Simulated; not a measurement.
# Ge2H6O: comparison of dispersion corrections in Python

Wanted for Ge2H6O: a comparison of dispersion corrections.

Computed with an electronic-structure code through its Python package. The levels of theory stand in the script.

## Step 1: Starting point

Ge1–O2–Ge3 103.6°, O2–Ge1–Ge3 38.9°, Ge1–Ge3–O2 37.4°, O2–Ge1–H4 111.3°, O2–Ge1–H5 110.6°, O2–Ge1–H6 112.0°, Ge3–Ge1–H4 90.2°, Ge3–Ge1–H5 149.5°, Ge3–Ge1–H6 91.4°, Ge1–Ge3–H7 145.1°, Ge1–Ge3–H8 91.0°, Ge1–Ge3–H9 91.4°, O2–Ge3–H7 107.7°, O2–Ge3–H8 110.8°.

No structure file is read: the coordinates are typed or built in the script.

## Step 2: The code

ge2h6o.py reads:

```python
'''Size of D3 and D4 in Ge2H6O.'''

import dft as az

GEOMETRY = '''
Ge   -0.56290    0.92740   -0.83110
O     1.00850    0.29500   -0.50340
Ge    0.71210   -0.93880    0.74930
H    -1.48000   -0.13750   -1.35720
H    -0.48890    2.05700   -1.95390
H    -1.20000    1.62660    0.44070
H     2.12830   -1.58960    1.13760
H    -0.17420   -2.02270    0.22830
H     0.14550   -0.26380    2.07260
'''

molecule = az.Crystal.molecule()
for line in GEOMETRY.strip().splitlines():
    symbol, *xyz = line.split()
    molecule = molecule.atom(symbol, [float(v) for v in xyz])

calc = (
    molecule.calculation()
    .basis(gaussian='def2-SVP')
    .scf(lower_state_search='standard')
)
for name in ['blyp', 'b3lyp']:
    for correction in ('d3bj', 'd4'):
        report = calc.functional(name, dispersion=correction).run(threads=1, pin='off').report
        print(f'{name:8s} {correction:5s} total {report["free_energy_ev"]:.5f} eV, of which dispersion {1000 * report["dispersion"]["energy"]["ev"]:.2f} meV')
```

## Step 3: The input behind the calls

The engine receives this input (first run):

```yaml
crystal:
  periodic: [false, false, false]
  atoms:
    - { symbol: Ge, position_ang: [-0.5629, 0.9274, -0.8311] }
    - { symbol: O, position_ang: [1.0085, 0.295, -0.5034] }
    - { symbol: Ge, position_ang: [0.7121, -0.9388, 0.7493] }
    - { symbol: H, position_ang: [-1.48, -0.1375, -1.3572] }
    - { symbol: H, position_ang: [-0.4889, 2.057, -1.9539] }
    - { symbol: H, position_ang: [-1.2, 1.6266, 0.4407] }
    - { symbol: H, position_ang: [2.1283, -1.5896, 1.1376] }
    - { symbol: H, position_ang: [-0.1742, -2.0227, 0.2283] }
    - { symbol: H, position_ang: [0.1455, -0.2638, 2.0726] }
basis:
  gaussian:
    orbitals: def2-SVP
hamiltonian:
  xc: blyp
  dispersion: d3bj
scf:
  lower_state_search: standard
```

## Step 4: Launch

Launch:

```
> python ge2h6o.py
```

Log:

```text
blyp     d3bj  total -115167.70136 eV, of which dispersion -377.72 meV
blyp     d4    total -115167.70773 eV, of which dispersion -384.09 meV
b3lyp    d3bj  total -115168.18659 eV, of which dispersion -314.31 meV
b3lyp    d4    total -115168.15900 eV, of which dispersion -286.72 meV
```

Run time: 13 s. Hardware: 1 thread of Arm Neoverse V2, shared host; peak memory 0.31 GiB.

## Step 5: What changed from run to run

The engine's inputs for the other runs:

Run 2, against run 1:

```diff
@@ -18 +18 @@
-  dispersion: d3bj
+  dispersion: d4
```

Run 3, against run 1:

```diff
@@ -17 +17 @@
-  xc: blyp
+  xc: b3lyp
```

Run 4, against run 1:

```diff
@@ -17,2 +17,2 @@
-  xc: blyp
-  dispersion: d3bj
+  xc: b3lyp
+  dispersion: d4
```

## Step 6: Run by run

One row for each of the 4 runs:

| run | functional | dispersion | energy (eV) | SCF cycles | CPU time (s) |
| --- | --- | --- | --- | --- | --- |
| 1 | blyp | d3bj | -115167.7014 | 17 | 2.7 |
| 2 | blyp | d4 | -115167.7077 | 17 | 2.7 |
| 3 | b3lyp | d3bj | -115168.1866 | 16 | 3.8 |
| 4 | b3lyp | d4 | -115168.1590 | 16 | 3.8 |

Totals under unlike functionals or potentials can't be compared directly.

## Step 7: Outcome

| quantity | value |
| --- | --- |
| dispersion energy | -384.09 to -286.72 meV |
| runs compared | 4 |

The dispersion term depends on the functional it is damped for, so it isn't a property of the molecule alone. All 4 runs converged, in 16 to 17 cycles. The settings weren't tested for convergence. The geometry is a force-field or estimated start, not a minimum of this method, and the basis set is short of its limit. b3lyp holds the VWN-RPA fit, as in Gaussian; the form of ORCA and Turbomole is b3lyp5.
